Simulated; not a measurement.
# In2O3: one candidate of a structure search, part 2 of 3

The task: take a trial cell of In2O3 to zero force and stress.

DFT PBE, scalar-relativistic, plane waves, PAW.

### Step 4. A loose first relaxation

The input, input.yaml:

```yaml
crystal:
  lattice:
    - [2.04628649, 1.18142406, 5.83568669]
    - [-2.04628649, 1.18142406, 5.83568669]
    - [0.0, -2.36284812, 5.83568669]
  atoms:
    - { symbol: In, position: [0.6875057, 0.6875057, 0.6875057] }
    - { symbol: In, position: [0.21631307, 0.21631307, 0.21631307] }
    - { symbol: O, position: [0.87207818, 0.87207818, 0.87207818], spin: 1.0 }
    - { symbol: O, position: [0.77582704, 0.77582704, 0.77582704], spin: 1.0 }
    - { symbol: O, position: [0.44900772, 0.44900772, 0.44900772], spin: 1.0 }
basis:
  ecutwfc: 420
kpoints:
  mp_grid: { grid: [6, 6, 6] }
hamiltonian:
  xc: pbe
scf:
  occupations: { method: gaussian, width: 0.1 }
  lower_state_search: "off"
output:
  forces: true
  stress: true
  eigenvalues: true
  populations: true
magnetization:
  spin_polarized: true
relax:
  adjacent_minimum: "off"
  f_tol: 0.04
  max_steps: 70
  cell: { stress_tol: 0.4 }
```

On the command line:

```console
$ dft run input.yaml --threads 1 --pin off --max-ram 2560MiB --backend cpu --events-out ev --progress --plain --runs-dir out
```

The program printed:

```text
Warning: RAYON_NUM_THREADS=1 ignored (pool sized by the plan → 1); use --threads N
basis.fft_grid_basis auto: the FFT boxes are laid along the combinations [[1, 0, -1], [0, 1, -1], [0, 0, 1]] of the cell's own vectors, 4.093, 4.093 and 6.296 Å long. The dense box has 30×30×45 points. Along the cell's own vectors, as sized, it would have 45×45×45, 2.25 times as many. Of the 6 symmetry operations that the crystal satisfies within crystal.symmetry.tolerance (time reversal apart; of a slab, those that keep its plane) the dense box along the cell's own vectors carries 6, and the one as laid loses 4 of those. basis.fft_grid_basis: typed keeps the cell's own vectors: state it where this run's energies or levels are differenced outside the engine with another run's, or held beside a run that keeps those vectors.
Engine: dft, x86_64-unknown-linux-gnu
Pseudopotentials: kind: paw
Pseudopotential: In, paw, valence charge 13, recommended cutoff 420 eV (normal), In.paw
Pseudopotential: O, paw, valence charge 6, recommended cutoff 420 eV (normal), O.paw
Functional definition: PBE
  parameter kappa = 0.804
  parameter beta = 0.06672455060314922
  exchange = pbe_x(kappa = kappa, mu = beta*pi^2/3)
  correlation = pbe_c(beta = beta)
Crystal: 5 atoms, lattice volume = 84.648 Å³
Basis set: ecut = 420 eV, 1645 PW (Γ), FFT grids on a1−a3, a2−a3, a3, exchange–correlation on 60×60×90 points (8 copies of the dense FFT grid, shifted against one another)
Bands: 29, of which v1, the nominal top of the filled ones, is band 22 counted from 1 (21 counted from 0)
Symmetry: 6 space group operations
Space group: R3m (ITA 160), of the structure as read, at distance tolerance 4.4e-5 Å
Magnetic group: BNS 160.65 (UNI 1295), of the structure as read, at distance tolerance 4.4e-5 Å
k-points: 32 of 216 (time reversal used)
Non-local potential: In, projectors of the file, l = 0: 2, l = 1: 2, l = 2: 2, l = 3: 2
Non-local potential: O, projectors of the file, l = 0: 2, l = 1: 2, l = 2: 1
PAW form: soft (Blöchl's): semilocal exchange-correlation on the pseudo side does not see the compensation charge
PAW one-centre angular grid: In, 590 points (default); XC on 64 Gauss nodes
PAW one-centre angular grid: O, 110 points (default); XC on 64 Gauss nodes
Initial density: superposition of atomic densities (chi_scale 0.1, normalization cell, long waves kept (reshape's long-wave potential 0.59 eV rms))
Starting moments: Σ|m| = 3 μB on 3 of 5 sites
Initial wavefunctions: pseudopotential atomic-orbital guess
Functional: x = pbe(κ = 0.804, μ = 0.2195149727645171), c = pbe(β = 0.06672455060314922)
SCF iter   1: F=—  HF=-12888.605070 eV  |F-HF|=—  |Δ(HF+E_count)|=         —  Δρ=7.13e-2 (↑7.13e-2 ↓6.96e-2)  dr2=2.17e1  dr2_m=9.72e-1  M=2.111 μB ∫|m|=2.309 μB  β_m=0.30  ethr=3.10e-3  ⟨swp⟩=6.5  Hψ=8160  notcnv=0
preconditioner: auto → Kerker (q_TF=auto, 2.446 Å⁻¹)  [metal: Δε(μ)=0.053 eV  Ē_g=15.066 eV  σ=0.100 eV  W_gap=0.28  n_scr=22 (ndim 8)  ℏωp=26.8 eV  f_vac=0.002  D(μ)=1.37/eV (n_scr^D=2)]
spin=Collinear: Kerker preconditioning applied to the charge; magnetization (m = ρ↑ − ρ↓) channel mixes plain (no charge-response kernel on spin).
SCF iter   2: F=—  HF=-12886.242781 eV  |F-HF|=—  |Δ(HF+E_count)|=    2.36e0  Δρ=4.16e-2 (↑4.16e-2 ↓2.97e-2)  dr2=5.90e0  dr2_m=3.61e-1  M=1.963 μB ∫|m|=2.095 μB  β_m=0.30  ethr=3.10e-3  ⟨swp⟩=2.8  Hψ=3944  notcnv=0  defer=110
SCF iter   3: F=—  HF=-12885.477682 eV  |F-HF|=—  |Δ(HF+E_count)|=   7.65e-1  Δρ=2.68e-2 (↑1.84e-2 ↓2.68e-2)  dr2=1.81e0  dr2_m=2.16e-1  M=1.897 μB ∫|m|=2.048 μB  β_m=0.30  ethr=3.10e-3  ⟨swp⟩=3.0  Hψ=3817  notcnv=0  defer=108
SCF iter   4: F=—  HF=-12885.216570 eV  |F-HF|=—  |Δ(HF+E_count)|=   2.61e-1  Δρ=1.71e-2 (↑1.25e-2 ↓1.71e-2)  dr2=5.55e-1  dr2_m=1.07e-1  M=1.773 μB ∫|m|=1.925 μB  β_m=0.30  ethr=3.10e-3  ⟨swp⟩=2.0  Hψ=2146  notcnv=0  defer=109
SCF iter   5: F=—  HF=-12885.097997 eV  |F-HF|=—  |Δ(HF+E_count)|=   1.19e-1  Δρ=1.13e-2 (↑1.13e-2 ↓9.60e-3)  dr2=1.37e-1  dr2_m=6.37e-2  M=1.734 μB ∫|m|=1.890 μB  β_m=0.30  ethr=1.26e-3  ⟨swp⟩=2.2  Hψ=3114  notcnv=0  defer=109
SCF iter   6: F=—  HF=-12885.101488 eV  |F-HF|=—  |Δ(HF+E_count)|=   3.49e-3  Δρ=9.84e-3 (↑9.84e-3 ↓7.67e-3)  dr2=5.46e-2  dr2_m=4.56e-2  M=1.649 μB ∫|m|=1.810 μB  β_m=0.30  ethr=3.10e-4  ⟨swp⟩=1.0  Hψ=1847  notcnv=0  defer=109
SCF iter   7: F=—  HF=-12885.107864 eV  |F-HF|=—  |Δ(HF+E_count)|=   6.38e-3  Δρ=6.71e-3 (↑6.25e-3 ↓6.71e-3)  dr2=1.02e-2  dr2_m=3.07e-2  M=1.618 μB ∫|m|=1.776 μB  β_m=0.30  ethr=1.24e-4  ⟨swp⟩=2.5  Hψ=3244  notcnv=0  defer=109
SCF iter   8: F=—  HF=-12885.115631 eV  |F-HF|=—  |Δ(HF+E_count)|=   7.77e-3  Δρ=5.84e-3 (↑5.61e-3 ↓5.84e-3)  dr2=5.03e-3  dr2_m=2.40e-2  M=1.551 μB ∫|m|=1.711 μB  β_m=0.30  ethr=2.32e-5  ⟨swp⟩=1.1  Hψ=1785  notcnv=0  defer=109
Mixer restart at iter 8: flushing history
spin-set hold released at iteration 8 (site moments contracting): the magnetisation degrees of freedom join the quasi-Newton model from the next iteration; the mixer history was flushed
SCF iter   9: F=—  HF=-12885.121024 eV  |F-HF|=—  |Δ(HF+E_count)|=   5.39e-3  Δρ=4.75e-3 (↑4.52e-3 ↓4.75e-3)  dr2=2.48e-3  dr2_m=1.60e-2  M=1.529 μB ∫|m|=1.687 μB  β_m=0.62  ethr=1.14e-5  ⟨swp⟩=1.3  Hψ=1815  notcnv=0  defer=109
SCF iter  10: F=—  HF=-12885.135475 eV  |F-HF|=—  |Δ(HF+E_count)|=   1.45e-2  Δρ=4.68e-3 (↑3.63e-3 ↓4.68e-3)  dr2=4.58e-2  dr2_m=5.95e-3  M=1.368 μB ∫|m|=1.520 μB  β_m=0.26  ethr=5.63e-6  ⟨swp⟩=2.4  Hψ=3199  notcnv=0  defer=109  recentre
SCF iter  11: F=—  HF=-12885.130331 eV  |F-HF|=—  |Δ(HF+E_count)|=   5.14e-3  Δρ=2.50e-3 (↑2.43e-3 ↓2.50e-3)  dr2=8.47e-4  dr2_m=4.54e-3  M=1.448 μB ∫|m|=1.598 μB  β_m=0.65  ethr=5.63e-6  ⟨swp⟩=2.0  Hψ=3220  notcnv=0  defer=106
SCF iter  12: F=—  HF=-12885.134812 eV  |F-HF|=—  |Δ(HF+E_count)|=   4.48e-3  Δρ=3.81e-4 (↑3.75e-4 ↓3.81e-4)  dr2=1.90e-4  dr2_m=7.20e-5  M=1.321 μB ∫|m|=1.459 μB  β_m=0.75  ethr=1.92e-6  ⟨swp⟩=2.5  Hψ=3494  notcnv=0  defer=104
SCF iter  13: F=—  HF=-12885.134930 eV  |F-HF|=—  |Δ(HF+E_count)|=   1.18e-4  Δρ=2.51e-4 (↑2.51e-4 ↓1.67e-4)  dr2=7.01e-5  dr2_m=1.81e-5  M=1.316 μB ∫|m|=1.453 μB  β_m=0.72  ethr=4.31e-7  ⟨swp⟩=2.0  Hψ=2753  notcnv=0  defer=104
SCF iter  14: F=—  HF=-12885.134846 eV  |F-HF|=—  |Δ(HF+E_count)|=   8.39e-5  Δρ=1.46e-4 (↑6.57e-5 ↓1.46e-4)  dr2=1.92e-5  dr2_m=6.15e-6  M=1.312 μB ∫|m|=1.448 μB  β_m=0.82  ethr=1.59e-7  ⟨swp⟩=2.0  Hψ=2695  notcnv=0  defer=104
SCF iter  15: F=—  HF=-12885.134856 eV  |F-HF|=—  |Δ(HF+E_count)|=   1.01e-5  Δρ=7.37e-5 (↑7.37e-5 ↓7.19e-5)  dr2=1.59e-5  dr2_m=6.16e-7  M=1.307 μB ∫|m|=1.444 μB  β_m=0.67  ethr=4.36e-8  ⟨swp⟩=2.0  Hψ=2753  notcnv=0  defer=104
SCF iter  16: F=—  HF=-12885.134854 eV  |F-HF|=—  |Δ(HF+E_count)|=   1.57e-6  Δρ=1.50e-5 (↑1.37e-5 ↓1.50e-5)  dr2=1.18e-6  dr2_m=5.32e-8  M=1.305 μB ∫|m|=1.442 μB  β_m=0.84  ethr=3.61e-8  ⟨swp⟩=2.0  Hψ=2288  notcnv=0  defer=104
SCF iter  17: F=—  HF=-12885.134855 eV  |F-HF|=—  |Δ(HF+E_count)|=   5.82e-7  Δρ=7.62e-6 (↑5.18e-6 ↓7.62e-6)  dr2=3.52e-7  dr2_m=5.51e-9  M=1.305 μB ∫|m|=1.442 μB  β_m=0.91  ethr=2.67e-9  ⟨swp⟩=2.0  Hψ=2349  notcnv=0  defer=104
iter 18 did not close the SCF: its close was put off for a magnetic moment that had not settled (scf_convergence_deferred on its scf_iter line)
SCF iter  18: F=-12885.134855 eV  HF=-12885.134855 eV  |F-HF|=2.01e-9  |Δ(HF+E_count)|=   9.81e-8  Δρ=3.86e-6 (↑2.59e-6 ↓3.86e-6)  dr2=3.08e-8  dr2_m=3.62e-9  M=1.306 μB ∫|m|=1.442 μB  β_m=0.89  ethr=2.27e-10  ⟨swp⟩=9.2  Hψ=8451  notcnv=0
SCF iter  19: F=-12885.134855 eV  HF=-12885.134855 eV  |F-HF|=6.46e-9  |Δ(HF+E_count)|=   1.31e-8  Δρ=1.64e-6 (↑1.24e-6 ↓1.64e-6)  dr2=8.93e-9  dr2_m=5.16e-10  M=1.306 μB ∫|m|=1.443 μB  ethr=7.01e-11  ⟨swp⟩=1.9  Hψ=5714  notcnv=0
SCF 1 converged in 19 iterations: F = -12885.134855 eV  dr2 = 8.93e-9
relax step   1: F+E_penalty+E_count = -12885.13485493 eV  Δ(F+E_penalty+E_count) = +0.000e0 eV  max|allowed force component| = 2.362e1 eV/Å  Δτ_max = 0.0000 Å  P = +22.578 GPa  Ω = 84.648 Å³  (19 SCF iters, dr2 threshold 1.00e-7 eV, accepted)
[... from here on, the SCF cycles and remarks between the steps are left out ...]
relax step   2: F+E_penalty+E_count = -12888.54016819 eV  Δ(F+E_penalty+E_count) = -3.405e0 eV  max|allowed force component| = 6.306e0 eV/Å  Δτ_max = 0.1949 Å  P = +5.757 GPa  Ω = 85.537 Å³  energy of the carried Pulay correction = -2.940e-3 eV  (13 SCF iters, dr2 threshold 5.00e-7 eV, accepted)
relax step   3: F+E_penalty+E_count = -12889.34356561 eV  Δ(F+E_penalty+E_count) = -8.034e-1 eV  max|allowed force component| = 3.370e0 eV/Å  Δτ_max = 0.1951 Å  P = +1.932 GPa  Ω = 85.474 Å³  energy of the carried Pulay correction = -2.730e-3 eV  (13 SCF iters, dr2 threshold 5.00e-7 eV, accepted)
relax step   4: F+E_penalty+E_count = -12890.16752871 eV  Δ(F+E_penalty+E_count) = -8.240e-1 eV  max|allowed force component| = 2.347e0 eV/Å  Δτ_max = 0.1953 Å  P = -0.842 GPa  Ω = 83.494 Å³  energy of the carried Pulay correction = +3.858e-3 eV  (14 SCF iters, dr2 threshold 5.00e-7 eV, accepted)
relax step   5: F+E_penalty+E_count = -12891.05454075 eV  Δ(F+E_penalty+E_count) = -8.870e-1 eV  max|allowed force component| = 2.158e0 eV/Å  Δτ_max = 0.1951 Å  P = -4.185 GPa  Ω = 81.018 Å³  energy of the carried Pulay correction = +1.232e-2 eV  (12 SCF iters, dr2 threshold 5.00e-7 eV, accepted)
relax step   6: F+E_penalty+E_count = -12891.78680696 eV  Δ(F+E_penalty+E_count) = -7.323e-1 eV  max|allowed force component| = 1.945e0 eV/Å  Δτ_max = 0.1956 Å  P = -5.034 GPa  Ω = 77.626 Å³  energy of the carried Pulay correction = +2.434e-2 eV  (12 SCF iters, dr2 threshold 5.00e-7 eV, accepted)
relax step   7: F+E_penalty+E_count = -12892.46262865 eV  Δ(F+E_penalty+E_count) = -6.758e-1 eV  max|allowed force component| = 1.797e0 eV/Å  Δτ_max = 0.1920 Å  P = -3.366 GPa  Ω = 74.316 Å³  energy of the carried Pulay correction = +3.656e-2 eV  (12 SCF iters, dr2 threshold 5.00e-7 eV, accepted)
relax step   8: F+E_penalty+E_count = -12893.07842627 eV  Δ(F+E_penalty+E_count) = -6.158e-1 eV  max|allowed force component| = 1.618e0 eV/Å  Δτ_max = 0.1932 Å  P = +0.263 GPa  Ω = 71.873 Å³  energy of the carried Pulay correction = +4.591e-2 eV  (12 SCF iters, dr2 threshold 5.00e-7 eV, accepted)
relax step   9: F+E_penalty+E_count = -12893.89633351 eV  Δ(F+E_penalty+E_count) = -8.179e-1 eV  max|allowed force component| = 2.279e0 eV/Å  Δτ_max = 0.1935 Å  P = +3.828 GPa  Ω = 70.405 Å³  energy of the carried Pulay correction = +5.167e-2 eV  (12 SCF iters, dr2 threshold 5.00e-7 eV, accepted)
relax step  10: F+E_penalty+E_count = -12894.97842750 eV  Δ(F+E_penalty+E_count) = -1.082e0 eV  max|allowed force component| = 3.608e0 eV/Å  Δτ_max = 0.1931 Å  P = +5.026 GPa  Ω = 69.292 Å³  energy of the carried Pulay correction = +5.611e-2 eV  (13 SCF iters, dr2 threshold 5.00e-7 eV, accepted)
relax step  11: F+E_penalty+E_count = -12895.99844543 eV  Δ(F+E_penalty+E_count) = -1.020e0 eV  max|allowed force component| = 3.578e0 eV/Å  Δτ_max = 0.1946 Å  P = +3.507 GPa  Ω = 68.842 Å³  energy of the carried Pulay correction = +5.793e-2 eV  (11 SCF iters, dr2 threshold 5.00e-7 eV, accepted)
relax step  12: F+E_penalty+E_count = -12896.87163773 eV  Δ(F+E_penalty+E_count) = -8.732e-1 eV  max|allowed force component| = 2.828e0 eV/Å  Δτ_max = 0.1948 Å  P = +0.939 GPa  Ω = 68.870 Å³  energy of the carried Pulay correction = +5.781e-2 eV  (11 SCF iters, dr2 threshold 5.00e-7 eV, accepted)
relax step  13: F+E_penalty+E_count = -12897.46224303 eV  Δ(F+E_penalty+E_count) = -5.906e-1 eV  max|allowed force component| = 6.971e-1 eV/Å  Δτ_max = 0.1923 Å  P = +1.119 GPa  Ω = 68.475 Å³  energy of the carried Pulay correction = +5.942e-2 eV  (11 SCF iters, dr2 threshold 5.00e-7 eV, accepted)
relax step  14: F+E_penalty+E_count = -12897.81183810 eV  Δ(F+E_penalty+E_count) = -3.496e-1 eV  max|allowed force component| = 3.147e-1 eV/Å  Δτ_max = 0.0873 Å  P = +1.793 GPa  Ω = 68.604 Å³  energy of the carried Pulay correction = +5.889e-2 eV  (10 SCF iters, dr2 threshold 5.00e-7 eV, accepted)
relax step  15: F+E_penalty+E_count = -12897.89831358 eV  Δ(F+E_penalty+E_count) = -8.648e-2 eV  max|allowed force component| = 1.360e-1 eV/Å  Δτ_max = 0.0785 Å  P = +0.454 GPa  Ω = 69.526 Å³  energy of the carried Pulay correction = +5.517e-2 eV  (10 SCF iters, dr2 threshold 5.00e-7 eV, accepted)
relax step  16: F+E_penalty+E_count = -12897.90158534 eV  Δ(F+E_penalty+E_count) = -3.272e-3 eV  max|allowed force component| = 3.869e-2 eV/Å  Δτ_max = 0.0173 Å  P = +0.093 GPa  Ω = 69.620 Å³  energy of the carried Pulay correction = +5.480e-2 eV  (9 SCF iters, dr2 threshold 5.00e-7 eV, accepted)
relax step  17: F+E_penalty+E_count = -12897.90663883 eV  Δ(F+E_penalty+E_count) = -5.053e-3 eV  max|allowed force component| = 4.018e-2 eV/Å  Δτ_max = 0.0000 Å  P = +0.029 GPa  Ω = 69.620 Å³  stress off target by 8.16e-1 GPa  SCF on the basis re-selected at this cell (its energy is not comparable with the rows above)  (6 SCF iters)
relax step  18: F+E_penalty+E_count = -12897.90742011 eV  Δ(F+E_penalty+E_count) = -7.813e-4 eV  max|allowed force component| = 4.347e-2 eV/Å  Δτ_max = 0.0076 Å  P = +0.038 GPa  Ω = 69.704 Å³  energy of the carried Pulay correction = -4.413e-4 eV  (8 SCF iters, dr2 threshold 5.00e-7 eV, accepted)
relax step  19: F+E_penalty+E_count = -12897.90761328 eV  Δ(F+E_penalty+E_count) = -1.932e-4 eV  max|allowed force component| = 6.272e-3 eV/Å  Δτ_max = 0.0030 Å  P = -0.001 GPa  Ω = 69.704 Å³  energy of the carried Pulay correction = -4.272e-4 eV  (7 SCF iters, dr2 threshold 1.18e-7 eV, accepted)
relax step  20: F+E_penalty+E_count = -12897.90799431 eV  Δ(F+E_penalty+E_count) = -3.810e-4 eV  max|allowed force component| = 6.403e-3 eV/Å  Δτ_max = 0.0000 Å  P = +0.007 GPa  Ω = 69.704 Å³  stress off target by 3.73e-2 GPa  SCF on the basis re-selected at this cell (its energy is not comparable with the rows above)  (4 SCF iters)
basis re-selected at this cell: Δ(F+E_penalty+E_count) = -3.810e-4 eV, ΔP = +0.008 GPa vs the last step (what re-selecting the basis moved, of the pressure what is left beyond the Pulay correction that the steps carried, after the strain that the cell walked since its last selection, with what the two solves' SCF thresholds leave and, on support functions, any second-order correction that the steps lacked; it is no measure of the basis error at this ecutwfc). This SCF's stress stands 3.73e-2 GPa from its target on what of the cell is left free (relax.cell.stress_tol is 4.00e-1 GPa) and its largest allowed force component is 6.40e-3 eV/Å (relax.f_tol is 4.00e-2 eV/Å): within both
SCF converged after 4 iterations
Magnetization: -0.0000 μB (22.0000 up, 22.0000 down)
Absolute magnetization: 0.0000 μB (∫|ρ↑−ρ↓|, with the PAW one-centre terms)
Spin contamination: 0.0000 ħ² per cell (⟨S²⟩ above its minimum at these occupations)
Per-site moments (μB) at R_I (Å): [(6.043544987483153e-10, 0.8478704482460583), (2.286856737484054e-9, 0.9276732782149948), (-2.9062532345667484e-9, 0.8478704482460583), (-2.3786279801113453e-8, 0.9187157319740138), (-3.3402100570170612e-9, 0.8937900348521359)]
Free energy (F): -12897.907994 eV
Harris-Foulkes:  -12897.907994 eV  (|F-HF|=4.26e-10)
Internal energy: -12897.907992 eV  (E = F + TS)
E sigma→0 (E₀):  -12897.907993 eV
Entropy (-TS):   -0.000003 eV (-0.001 meV/atom)
Fermi energy:    8.091621 eV
--- Per-component energies (eV) ---
  E_band       = -37.277777
  E_kinetic    = 1012.489733
  E_local      = -3127.542996  (includes V_loc(G=0)·N_el)
  E_nonlocal   = 886.312681
  E_hartree    = 1199.119715
  E_xc         = -647.712597
  E_vxc        = -476.274776  (∫ρ·V_xc dr)
  E_paw        = -8795.091143  (= ΣΔE_a)
  E_vpaw       = -730.508921  (= ΣTr[D̂ρ^β])
  E_aug_tail   = 0.007302  (compensation charges beyond the density's cutoff)
  E_ewald      = -3425.490687
  E_smearing   = -0.000003  (= −TS)
  E_closure    = 0.000000  (closes the sum)
  Σ components = -12897.907994   (vs F -12897.907994, Δ=0.00e0)
--- Forces (eV/Å), atoms counted from 1 ---
  atom   1  In     0.00000000    -0.00000000     0.00172889
  atom   2  In     0.00000000     0.00000000    -0.00640401
  atom   3  O      0.00000000    -0.00000000    -0.00277067
  atom   4  O      0.00000000    -0.00000000     0.00367084
  atom   5  O     -0.00000000     0.00000000     0.00377004
  max |Σ_I F_I| component: 4.93e-6 eV/Å
--- Stress (GPa, compression-positive) ---
       -0.008109       0.000000       0.000000
        0.000000      -0.008109      -0.000000
        0.000000      -0.000000       0.037311
  P = ⅓ Tr σ = 0.0070 GPa (0.070 kbar)
--- Band table (eV; the first three rows and the last of 64) ---
  k-point 0 ↑: bands = ["-9.8487", "-9.1159", "-7.9948", "-4.9384", "-4.9384", "-4.6107", "-4.5743", "-4.5743", "-4.3554", "-4.3554", "-4.2893", "-4.2893", "-3.6800", "4.2656", "4.9752", "6.3147", "6.3147", "7.0434", "7.0434", "7.3043", "7.3043", "7.5419", "8.3228", "12.3591", "13.7786", "18.3894", "18.3894", "18.6831", "19.2087"]
[... 3 lines left out ...]
--- Relaxed structure (18 steps of the walk, 18 accepted, 2 SCFs on fresh bases) ---
  F+E_penalty+E_count = -12897.90799431 eV   max|allowed force component| = 6.403e-3 eV/Å   (the final SCF, on the basis selected at the relaxed cell)
  cell:  # Å, volume = 69.7042 Å³
    - [1.774514613169687, 1.0245164895944432, 6.39012395219907]
    - [-1.774514613169687, 1.0245164895944432, 6.39012395219907]
    - [-2.1408930851471348e-32, -2.049032979188886, 6.39012395219907]
  atoms:
    - { symbol: In, position: [0.6315850271171689, 0.6315850271171689, 0.631585027117169] }
    - { symbol: In, position: [0.1294447588319931, 0.1294447588319931, 0.12944475883199322] }
    - { symbol: O, position: [0.9733798218088411, 0.9733798218088411, 0.9733798218088411] }
    - { symbol: O, position: [0.7477637674113421, 0.7477637674113421, 0.7477637674113422] }
    - { symbol: O, position: [0.5185583348306548, 0.5185583348306548, 0.5185583348306547] }
--- Löwdin populations: 5 sites ---
  site symbol       q [e]    m [muB]
     0     In     11.8400     0.0000
     1     In     11.8605     0.0000
     2      O      6.7504    -0.0000
     3      O      6.7157    -0.0000
     4      O      6.7107    -0.0000
  spilling = 0.002786 (of n_electrons = 44.000000)
```

Wall time 3 min (1 thread of Intel Xeon 6975P-C (Granite Rapids), shared host); peak memory 0.44 GiB.

Relaxation path:

| step | energy from step 1 (eV/cell) | largest force component (eV/Å) | pressure (GPa) | volume (Å³) |
| --- | --- | --- | --- | --- |
| 1 | 0.0000 | 23.6222 | 22.58 | 84.65 |
| 2 | -3.4053 | 6.3064 | 5.76 | 85.54 |
| 3 | -4.2087 | 3.3696 | 1.93 | 85.47 |
| 4 | -5.0327 | 2.3472 | -0.84 | 83.49 |
| 5 | -5.9197 | 2.1583 | -4.18 | 81.02 |
| 6 | -6.6520 | 1.9452 | -5.03 | 77.63 |
| 7 | -7.3278 | 1.7966 | -3.37 | 74.32 |
| 8 | -7.9436 | 1.6180 | 0.26 | 71.87 |
| 9 | -8.7615 | 2.2792 | 3.83 | 70.41 |
| 10 | -9.8436 | 3.6084 | 5.03 | 69.29 |
| 11 | -10.8636 | 3.5782 | 3.51 | 68.84 |
| 12 | -11.7368 | 2.8282 | 0.94 | 68.87 |
| 13 | -12.3274 | 0.6971 | 1.12 | 68.47 |
| 14 | -12.6770 | 0.3147 | 1.79 | 68.60 |
| 15 | -12.7635 | 0.1360 | 0.45 | 69.53 |
| 16 | -12.7667 | 0.0387 | 0.09 | 69.62 |
| 17 | -12.7718 | 0.0402 | 0.03 | 69.62 |
| 18 | -12.7726 | 0.0435 | 0.04 | 69.70 |
| 19 | -12.7728 | 0.0063 | 0.00 | 69.70 |
| 20 | -12.7731 | 0.0064 | 0.01 | 69.70 |

Step 1 is the start. Steps 17, 20 each repeat the geometry before them on a plane-wave basis chosen anew, so the energy can jump there without any move.

Lengths and angles in the start's conventional setting:

|  | before | after | change |
| --- | --- | --- | --- |
| a (Å) | 4.093 | 3.549 | -13.3 % |
| b (Å) | 4.093 | 3.549 | -13.3 % |
| c (Å) | 17.507 | 19.170 | +9.5 % |
| volume (Å³/atom) | 16.93 | 13.94 | -17.7 % |
| shortest distance (Å) | 1.546 | 2.055 | +32.9 % |
| space group (0.01 Å) | R3m | R3m | same |

Forces and stress were held to the start's 6 operations: a distortion of lower symmetry was not tested.

Site by site:

| atom | Löwdin electrons |
| --- | --- |
| In1 | 11.84 |
| In2 | 11.86 |
| O3 | 6.75 |
| O4 | 6.72 |
| O5 | 6.71 |

(Continued in part 3 of 3.)
